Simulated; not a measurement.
# YSb: how the settings move a single-point run

Question: which choices in the input matter for YSb? The cell is built on a prototype (NiAs type) and needn't be the phase found in nature.

Computed with an electronic-structure code (reference: DFT, PBE, plane waves, PAW, unless a step's input says otherwise).

2 further runs of the same task are left out: 1 for a known fault of the program, 1 that didn't finish.

## (1) The system as given

Symmetry: P6_3/mmc, No. 194, hexagonal system. The conventional cell has a = 4.366 Å, b = 4.366 Å, c = 7.473 Å, α = 90.00°, β = 90.00°, γ = 120.00°. Y (site symmetry -3m) is surrounded by 6 Sb at 3.14 Å. Sb (site symmetry -6m2) is surrounded by 6 Y at 3.14 Å.

As a file:

```cif
data_structure
_symmetry_space_group_name_H-M 'P 1'
_symmetry_Int_Tables_number 1
_cell_length_a 4.3664
_cell_length_b 4.3664
_cell_length_c 7.4734
_cell_angle_alpha 90.000
_cell_angle_beta 90.000
_cell_angle_gamma 120.000
_cell_volume 123.39
loop_
_atom_site_label
_atom_site_type_symbol
_atom_site_fract_x
_atom_site_fract_y
_atom_site_fract_z
_atom_site_occupancy
Y1 Y 0.00000 0.00000 0.00000 1
Y2 Y 0.00000 0.00000 0.50000 1
Sb1 Sb 0.33333 0.66667 0.25000 1
Sb2 Sb 0.66667 0.33333 0.75000 1
```

## (2) The reference run

File input.yaml:

```yaml
crystal:
  lattice:
    - [4.36637614, 0.0, 0.0]
    - [-2.18318807, 3.7813926597, 0.0]
    - [0.0, 0.0, 7.4733917543]
  atoms:
    - { symbol: "Y", position: [0.0, 0.0, 0.0] }
    - { symbol: "Y", position: [0.0, 0.0, 0.5] }
    - { symbol: Sb, position: [0.3333333333, 0.6666666667, 0.25] }
    - { symbol: Sb, position: [0.6666666667, 0.3333333333, 0.75] }
kpoints:
  mp_grid: { grid: [6, 6, 2] }
hamiltonian:
  xc: pbe
scf:
  occupations: { method: fermi_dirac, width: 0.02 }
  n_extra_bands: 5
output:
  forces: true
  stress: true
  eigenvalues: true
```

Run with:

```bash
> dft run input.yaml --threads 4 --pin off --max-ram 3686MiB --backend cpu --events-out ev --progress --plain --runs-dir out
```

## (3) Changed: occupations.width 0.05

Changes to input.yaml since step 2:

```diff
@@ -15,3 +15,3 @@
 scf:
-  occupations: { method: fermi_dirac, width: 0.02 }
+  occupations: { method: fermi_dirac, width: 0.05 }
   n_extra_bands: 5
```

## (4) Variant: mixing.beta 0.05

Changes to input.yaml since step 2:

```diff
@@ -17,2 +17,4 @@
   n_extra_bands: 5
+  mixing: { beta: 0.05 }
+  max_iter: 89
 output:
```

## (5) Changed: occupations.method cold, occupations.width 0.2

Changes to input.yaml since step 2:

```diff
@@ -15,3 +15,3 @@
 scf:
-  occupations: { method: fermi_dirac, width: 0.02 }
+  occupations: { method: cold, width: 0.2 }
   n_extra_bands: 5
```

## (6) Changed: mp_grid.shift [0.5, 0.5, 0.5]

Changes to input.yaml since step 2:

```diff
@@ -11,3 +11,3 @@
 kpoints:
-  mp_grid: { grid: [6, 6, 2] }
+  mp_grid: { grid: [6, 6, 2], shift: [0.5, 0.5, 0.5] }
 hamiltonian:
```

## (7) Variant: occupations.method cold, occupations.width 0.001

Changes to input.yaml since step 2:

```diff
@@ -15,3 +15,3 @@
 scf:
-  occupations: { method: fermi_dirac, width: 0.02 }
+  occupations: { method: cold, width: 0.001 }
   n_extra_bands: 5
```

What does the calculation give? Wanted: for each run, ending; energy change; pressure; gap; force.

**Answer**, as computed:

| run | ending | energy change | pressure (GPa) | gap (eV) | force (eV/Å) | cycles | time |
| --- | --- | --- | --- | --- | --- | --- | --- |
| reference | converged | 0 | -0.1 | 0.00 | 0.00 | 6 | 1.9 s |
| 1: occupations.width 0.05 | converged | -0.6 meV/atom (σ→0) | -0.1 | 0.00 | 0.00 | 6 | 1.9 s |
| 2: mixing.beta 0.05 | converged | 0.0 meV/atom | -0.1 | 0.00 | 0.00 | 8 | 2.2 s |
| 3: occupations.method cold, occupations.width 0.2 | converged | -0.9 meV/atom (σ→0) | -0.1 | 0.00 | 0.00 | 6 | 2 s |
| 4: mp_grid.shift [0.5, 0.5, 0.5] | converged | -11.2 meV/atom | 0.0 | 0.24 | 0.00 | 6 | 1.6 s |
| 5: occupations.method cold, occupations.width 0.001 | converged | +0.2 meV/atom (σ→0) | 0.0 | 0.00 | 0.00 | 6 | 1.9 s |

Residual by cycle in the longest SCF loop of each run; runs are numbered as in the table. The quantity is the density residual dr2, in eV.

| cycle | reference | run 1 | run 2 | run 3 | run 4 | run 5 |
| --- | --- | --- | --- | --- | --- | --- |
| 1 | 0.00117 | 8.8e-4 | 0.00117 | 8.5e-4 | 0.00279 | 0.002 |
| 2 | 3.2e-4 | 3.7e-4 | 9.3e-4 | 3.8e-4 | 6.0e-4 | 4.1e-4 |
| 3 | 5.1e-5 | 3.6e-5 | 4.0e-4 | 3.2e-5 | 8.5e-5 | 4.6e-5 |
| 4 | 3.1e-6 | 4.1e-6 | 1.5e-4 | 4.0e-6 | 2.6e-6 | 2.3e-6 |
| 5 | 5.3e-7 | 7.0e-7 | 1.0e-5 | 7.0e-7 | 3.7e-7 | 2.2e-7 |
| 6 | 4.1e-8 | 2.1e-8 | 1.0e-5 | 2.1e-8 | 1.4e-8 | 1.2e-8 |
| 7 | - | - | 2.6e-6 | - | - | - |
| 8 | - | - | 8.3e-9 | - | - | - |

**Reading.** The pressure spans -0.1 to 0.0 GPa over the reference and the converged variants. The gap spans 0.00 to 0.24 eV over the reference and the converged variants (gaps read on unlike meshes, which can miss the band edges).

Time and hardware: 6 of the runs behind this (inputs of 4 atoms) took 1.6 to 2.2 s of wall time each (median 1.9 s), on 4 threads of Arm Neoverse N1. Of these: PBE single point, 1.9 s. The hosts were shared, and the program was a development build.
